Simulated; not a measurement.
# GeH4O2: molecular dynamics, part 2 of 2

Purpose: to follow the molecule's vibrations and see whether its bonds hold. The start is relaxed first. Runs: 150 steps of 0.5 fs under a Nosé-Hoover thermostat at 300 K; 150 steps of 0.5 fs under a Langevin thermostat at 2000 K. SMILES of the start: [OH][GeH2][OH].

RKS PBE-D4/def2-SVP. Earlier steps stand in the parts before.

### 6 Snapshots as a file

Positions (Å) and forces (eV/Å):

```xyz
7
time_fs=9.5 T=165 dE=0.0873
Ge   -0.085   -0.138    0.218    0.897    0.466    0.619
H    -0.091    0.130    1.781    0.154   -0.209   -0.728
O     1.639   -0.119   -0.384   -0.503   -0.073    0.229
H     1.632   -0.459   -1.300    0.093    0.011    0.068
O    -0.908    1.312   -0.401   -0.131    0.368    0.702
H    -1.243    1.304   -1.298   -0.162   -0.189   -0.742
H    -0.701   -1.459   -0.243   -0.350   -0.374   -0.148
7
time_fs=19.0 T=59 dE=0.1564
Ge   -0.085   -0.145    0.229    0.349   -0.531   -1.412
H    -0.154    0.141    1.690    0.225    0.015    0.915
O     1.623   -0.094   -0.399   -0.382   -0.156    0.291
H     1.589   -0.442   -1.311    0.141    0.003    0.052
O    -0.870    1.325   -0.411   -0.850    0.278   -0.779
H    -1.267    1.333   -1.319    0.488   -0.251    0.769
H    -0.684   -1.557   -0.245    0.030    0.642    0.163
7
time_fs=28.0 T=122 dE=0.1152
Ge   -0.082   -0.154    0.227   -0.274    0.793    0.010
H    -0.154    0.140    1.754    0.265   -0.183   -0.257
O     1.592   -0.078   -0.398    0.312   -0.179    0.138
H     1.585   -0.425   -1.310    0.126   -0.012    0.001
O    -0.860    1.348   -0.425   -0.112   -0.288    0.607
H    -1.239    1.297   -1.311   -0.085   -0.177   -0.439
H    -0.676   -1.521   -0.217   -0.232    0.047   -0.060
7
time_fs=37.5 T=147 dE=0.0994
Ge   -0.081   -0.155    0.225   -0.520    1.230    0.607
H    -0.084    0.096    1.778    0.153   -0.142   -0.529
O     1.574   -0.071   -0.392    0.779   -0.231   -0.061
H     1.615   -0.409   -1.304    0.075   -0.008   -0.005
O    -0.864    1.357   -0.427   -0.086   -0.523    0.486
H    -1.194    1.221   -1.328   -0.092   -0.021   -0.303
H    -0.733   -1.472   -0.205   -0.309   -0.304   -0.195
7
time_fs=47.0 T=166 dE=0.0882
Ge   -0.086   -0.144    0.228   -0.300   -0.328   -1.010
H     0.031    0.018    1.706    0.030    0.138    0.874
O     1.594   -0.076   -0.386    0.266   -0.295    0.019
H     1.667   -0.396   -1.303    0.005    0.000   -0.020
O    -0.879    1.339   -0.418   -0.507   -0.406   -0.841
H    -1.144    1.145   -1.359    0.177    0.337    0.861
H    -0.857   -1.475   -0.236    0.330    0.553    0.117
7
time_fs=56.0 T=165 dE=0.0892
Ge   -0.092   -0.135    0.223    1.063   -0.192    0.556
H     0.142   -0.029    1.777   -0.291    0.095   -0.560
O     1.627   -0.096   -0.380   -0.383   -0.263    0.140
H     1.717   -0.384   -1.307   -0.070    0.017    0.002
O    -0.909    1.308   -0.417   -0.101    0.480    0.774
H    -1.102    1.126   -1.338   -0.313    0.030   -0.875
H    -0.911   -1.370   -0.246    0.095   -0.167   -0.037
7
time_fs=65.5 T=145 dE=0.1023
Ge   -0.088   -0.128    0.222    1.132   -0.093    0.107
H     0.185   -0.049    1.746   -0.313    0.168   -0.178
O     1.643   -0.130   -0.367   -0.504   -0.167    0.089
H     1.750   -0.366   -1.308   -0.126    0.029    0.044
O    -0.953    1.294   -0.411   -0.117    0.466   -0.184
H    -1.103    1.145   -1.367   -0.079    0.129    0.204
H    -0.942   -1.305   -0.268    0.006   -0.533   -0.083
7
time_fs=75.0 T=151 dE=0.0993
Ge   -0.072   -0.123    0.221   -0.585   -0.486   -1.310
H     0.146   -0.020    1.695   -0.111    0.202    0.819
O     1.634   -0.173   -0.349   -0.027   -0.004   -0.034
H     1.750   -0.341   -1.302   -0.107   -0.004   -0.012
O    -1.001    1.303   -0.405    0.256   -0.057   -0.482
H    -1.131    1.198   -1.383    0.038    0.070    0.759
H    -0.951   -1.359   -0.302    0.536    0.278    0.260
```

Reading of run 1. Against a set 300 K the second half averages 158 K with a spread of 31 K; 13 meV/atom has gone into potential energy, and a thermostat that acts over some 300 fs has not made it up in 75 fs. The conserved energy strays from its start by at most 0.04 meV/atom, 0.3 % of the mean kinetic energy, which is good for a step of 0.5 fs. No bond forms or breaks.

### 7 Run 2

150 steps of 0.5 fs under a Langevin thermostat at 2000 K, starting from the last frame of an earlier run, with new velocities.

input.yaml

```yaml
crystal:
  periodic: [false, false, false]
  atoms:
    - { symbol: Ge, position_ang: [-0.072535, -0.122594, 0.220839] }
    - { symbol: H, position_ang: [0.145671, -0.019708, 1.694902] }
    - { symbol: O, position_ang: [1.63428, -0.173505, -0.349295] }
    - { symbol: H, position_ang: [1.749962, -0.34083, -1.301977] }
    - { symbol: O, position_ang: [-1.000698, 1.302572, -0.405267] }
    - { symbol: H, position_ang: [-1.130674, 1.197668, -1.382679] }
    - { symbol: H, position_ang: [-0.951056, -1.359054, -0.3018] }
basis:
  gaussian: { orbitals: def2-SVP }
hamiltonian:
  xc: pbe
  dispersion: d4
md:
  timestep: 0.5
  n_steps: 150
  ensemble: nvt_langevin
  temperature: 2000.0
  initial_velocities: maxwell_boltzmann
  seed: 79418
  friction: 0.02
```

Started as:

```bash
$ dft run input.yaml --threads 1 --pin off --max-ram 2048MiB --backend cpu --events-out ev --progress --plain --runs-dir out
```

The program printed (excerpt; [...] marks lines left out):

```text
Warning: RAYON_NUM_THREADS=1 ignored (pool sized by the plan → 1); use --threads N
[...]
Functional definition: PBE
[...]
869 factors; their error is unknown
[...]
mean field -60654.84921745 eV, -2229.0245954079 hartree, gradient 2.5e-5 eV, S^2 0.000000; 0 other end points of the search recorded, 0 dependent functions left out
[...]
reference -60654.84924805 eV, -2229.0245965322 hartree; 26, 26 occupied and 54, 54 virtual orbitals, 869 factors
md step     0: t =     0.00 fs  T =  1714.3 K  F+E_penalty+E_count = -60654.94380877 eV  E_kin = 1.551120 eV  (25 SCF iters)
[...]
md step    19: t =     9.50 fs  T =   913.4 K  F+E_penalty+E_count = -60653.93763702 eV  E_kin = 0.826435 eV  (25 SCF iters, 3 dispersion substeps)
[...]
md step    38: t =    19.00 fs  T =  1843.4 K  F+E_penalty+E_count = -60654.10649745 eV  E_kin = 1.667948 eV  (24 SCF iters, 3 dispersion substeps)
[...]
md step    57: t =    28.50 fs  T =  1635.0 K  F+E_penalty+E_count = -60653.42006077 eV  E_kin = 1.479380 eV  (27 SCF iters, 3 dispersion substeps)
[...]
md step    74: t =    37.00 fs  T =  1193.7 K  F+E_penalty+E_count = -60652.69565676 eV  E_kin = 1.080099 eV  (25 SCF iters, 3 dispersion substeps)
md step    75: t =    37.50 fs  T =  1412.2 K  F+E_penalty+E_count = -60652.88001216 eV  E_kin = 1.277829 eV  (26 SCF iters, 3 dispersion substeps)
```

### 8 The log goes on: dynamics from the last frame of an earlier run

The log, continued (excerpt; [...] marks lines left out):

```text
md step    76: t =    38.00 fs  T =  1654.4 K  F+E_penalty+E_count = -60653.10768734 eV  E_kin = 1.496909 eV  (26 SCF iters, 3 dispersion substeps)
[...]
md step    94: t =    47.00 fs  T =  1986.5 K  F+E_penalty+E_count = -60653.14721115 eV  E_kin = 1.797405 eV  (27 SCF iters, 3 dispersion substeps)
[...]
md step   112: t =    56.00 fs  T =  2643.8 K  F+E_penalty+E_count = -60653.96756888 eV  E_kin = 2.392158 eV  (25 SCF iters, 3 dispersion substeps)
[...]
md step   130: t =    65.00 fs  T =  1998.1 K  F+E_penalty+E_count = -60653.83157095 eV  E_kin = 1.807889 eV  (27 SCF iters, 3 dispersion substeps)
[...]
md step   148: t =    74.00 fs  T =  1555.0 K  F+E_penalty+E_count = -60653.99836805 eV  E_kin = 1.406972 eV  (24 SCF iters, 3 dispersion substeps)
[...]
md step   149: t =    74.50 fs  T =  1782.0 K  F+E_penalty+E_count = -60654.05119779 eV  E_kin = 1.612396 eV  (26 SCF iters, 3 dispersion substeps)
[...]
md step   150: t =    75.00 fs  T =  1832.7 K  F+E_penalty+E_count = -60654.09183238 eV  E_kin = 1.658247 eV  (26 SCF iters, 3 dispersion substeps)
Total energy: -60654.09186367 eV, -2228.9967631696 hartree
Atom 0 at    -0.254659    -0.147864    -0.047904 Å, force     0.217840    -4.518270    -0.358559 eV/Å
Atom 1 at    -1.061590    -0.392698     1.144175 Å, force    -0.768840     0.456735     1.769399 eV/Å
Atom 2 at     1.242445    -1.043453     0.347501 Å, force     0.480762     0.955630     1.282182 eV/Å
Atom 3 at     1.671091    -1.469595    -0.390395 Å, force     0.313057    -0.267487    -0.933149 eV/Å
Atom 4 at    -0.442250     1.324333    -0.800864 Å, force     0.288408     4.787243    -1.997381 eV/Å
Atom 5 at    -0.039380     2.234733    -0.937276 Å, force    -0.372133    -1.777649     0.630237 eV/Å
Atom 6 at    -0.847170    -1.209351    -1.038916 Å, force    -0.159094     0.363799    -0.392729 eV/Å
Dipole moment:     0.191366     0.369465    -0.208743 e Å
```

It took 3.5 min on 1 thread of Arm Neoverse V2, shared host; peak memory 0.14 GiB.

### 9 Frames and traces

One step in 6; energies are changes from step 0:

```csv
time (fs),T (K),potential energy change (meV/atom)
0.0,1714,0.0
3.0,1027,67.7
6.0,1113,71.5
9.0,1078,134.9
12.0,919,172.9
15.0,1549,108.7
18.0,2193,86.9
21.0,2369,49.6
24.0,2191,78.2
27.0,1883,176.1
30.0,1703,203.5
33.0,2113,193.9
36.0,1218,322.1
39.0,1866,225.1
42.0,1721,283.0
45.0,1573,296.5
48.0,2111,223.7
51.0,2769,148.0
54.0,1883,261.9
57.0,3046,108.3
60.0,1810,193.1
63.0,1291,202.9
66.0,2291,129.3
69.0,2347,83.6
72.0,1552,137.2
75.0,1833,121.7
```

time (fs), T (K) and a bar:
```
      0.0       1714 ################
      3.5        998 ###
      6.5       1064 ####
     10.0        827 
     13.0        993 ###
     16.5       2001 #####################
     19.5       1942 ####################
     23.0       2308 ##########################
     26.0       2015 #####################
     29.5       1844 ##################
     32.5       1980 #####################
     36.0       1218 #######
     39.0       1866 ##################
     42.5       1723 ################
     45.5       1631 ##############
     49.0       2122 #######################
     52.0       2513 ##############################
     55.5       2501 ##############################
     58.5       2054 ######################
     62.0       1396 ##########
     65.0       1998 #####################
     68.5       2216 #########################
     71.5       1693 ###############
     75.0       1833 ##################
```

### 10 Snapshots as a file

Positions (Å) and forces (eV/Å):

```xyz
7
time_fs=9.5 T=913 dE=1.0062
Ge   -0.067   -0.132    0.163   -5.174    1.827    3.333
H    -0.251    0.467    1.813    0.598   -1.415   -1.781
O     1.574   -0.227   -0.251    2.435   -0.566   -1.625
H     1.605   -0.451   -1.213    0.474    0.049    0.415
O    -1.001    1.323   -0.382    0.620    0.633   -0.620
H    -0.965    1.427   -1.352   -0.170    0.046   -0.028
H    -1.271   -1.068   -0.375    1.217   -0.574    0.305
7
time_fs=19.0 T=1843 dE=0.8373
Ge   -0.111   -0.127    0.132    0.011    0.854   -3.497
H    -0.272    0.335    1.380   -0.230    1.040    5.278
O     1.646   -0.378   -0.166   -0.430   -0.180   -0.670
H     1.635   -0.837   -1.034    0.548    0.038    0.119
O    -0.938    1.420   -0.473    1.507   -0.398    3.442
H    -1.116    1.309   -1.357   -0.954   -0.183   -4.165
H    -0.947   -1.236   -0.388   -0.453   -1.171   -0.508
7
time_fs=28.0 T=1720 dE=1.4616
Ge   -0.170   -0.129    0.108    2.064   -0.224    2.048
H    -0.068    0.415    1.851   -0.429   -0.883   -2.383
O     1.737   -0.572   -0.083   -1.896    0.531   -0.259
H     1.828   -1.428   -0.573   -0.342    0.604    0.164
O    -0.902    1.505   -0.552    1.726   -1.690    3.279
H    -1.187    1.396   -1.423   -0.948   -0.318   -3.120
H    -0.662   -1.763   -0.290   -0.176    1.981    0.271
7
time_fs=37.5 T=1412 dE=2.0638
Ge   -0.227   -0.166    0.093    3.102    1.323   -3.236
H    -0.047    0.244    1.389    0.037    1.648    3.921
O     1.768   -0.753    0.027   -2.021    0.272   -0.381
H     1.835   -1.733   -0.166   -0.483    1.085   -0.136
O    -0.864    1.532   -0.664    2.226   -2.262    4.230
H    -1.219    1.485   -1.505   -1.357   -0.437   -3.622
H    -0.625   -1.563    0.043   -1.504   -1.630   -0.776
7
time_fs=47.0 T=1986 dE=1.7966
Ge   -0.238   -0.211    0.036    0.788    0.825    3.014
H    -0.347    0.379    1.847    0.000   -0.820   -2.619
O     1.643   -0.875    0.159   -1.994    0.704   -0.567
H     1.738   -1.837   -0.070   -0.487    0.684   -0.133
O    -0.842    1.530   -0.737    1.190   -2.549    2.105
H    -0.885    1.391   -1.676   -0.097   -0.106   -1.625
H    -1.163   -1.587   -0.227    0.600    1.262   -0.174
7
time_fs=56.0 T=2644 dE=0.9762
Ge   -0.238   -0.229    0.024   -0.308    2.334   -1.098
H    -0.518    0.128    1.382   -0.682    0.629    2.240
O     1.414   -0.955    0.292   -0.412   -1.480   -1.643
H     1.380   -1.851   -0.201    0.364    1.684    0.767
O    -0.804    1.530   -0.800    0.999   -2.558    1.956
H    -0.329    1.428   -1.619    0.473    0.344   -1.566
H    -1.185   -1.191   -0.610   -0.434   -0.953   -0.656
7
time_fs=65.5 T=2124 dE=0.9888
Ge   -0.238   -0.201   -0.005   -5.399    1.161    1.692
H    -0.930    0.017    1.707    0.853   -0.243   -2.407
O     1.228   -0.990    0.342    2.756   -1.010   -0.113
H     1.325   -1.677   -0.348    0.356    0.017    0.149
O    -0.658    1.411   -0.778    0.821   -0.598    0.453
H     0.073    1.685   -1.355    0.192    0.293   -0.313
H    -1.065   -1.224   -0.962    0.422    0.380    0.539
7
time_fs=75.0 T=1833 dE=0.8520
Ge   -0.255   -0.148   -0.048    0.218   -4.518   -0.359
H    -1.062   -0.393    1.144   -0.769    0.457    1.769
O     1.242   -1.044    0.347    0.481    0.956    1.282
H     1.671   -1.470   -0.390    0.313   -0.268   -0.933
O    -0.442    1.324   -0.801    0.288    4.787   -1.997
H    -0.039    2.235   -0.937   -0.372   -1.778    0.630
H    -0.847   -1.209   -1.039   -0.159    0.364   -0.393
```

Reading of run 2. Against a set 2000 K the second half averages 1989 K with a spread of 390 K. The bonds all hold.

### 11 Outcome

This closing draws on all 2 parts.

| quantity | value |
| --- | --- |
| relaxation of the start | 8 moves, 0.242 eV lower |
| run 1: length | 150 steps of 0.5 fs |
| run 1: temperature, first and last step | 300 and 151 K |
| run 1: temperature, second half | mean 158 K, from 92 to 211 K |
| run 1: potential energy, second half | +13 meV/atom from this run's first step |
| run 1: largest change of the conserved energy | 0.04 meV/atom |
| run 1: bonds formed or broken | 0 |
| run 2: length | 150 steps of 0.5 fs |
| run 2: temperature, first and last step | 1714 and 1833 K |
| run 2: temperature, second half | mean 1989 K, from 1291 to 3046 K |
| run 2: potential energy, second half | +189 meV/atom from this run's first step |
| run 2: bonds formed or broken | 0 |

What this shows: Mean temperatures of the second halves: 158 K, 1989 K. No bond formed or broke in any run. 75 fs on 7 atoms is far too short and small for converged averages. The nuclei move classically, without zero-point motion, which matters most for hydrogen.
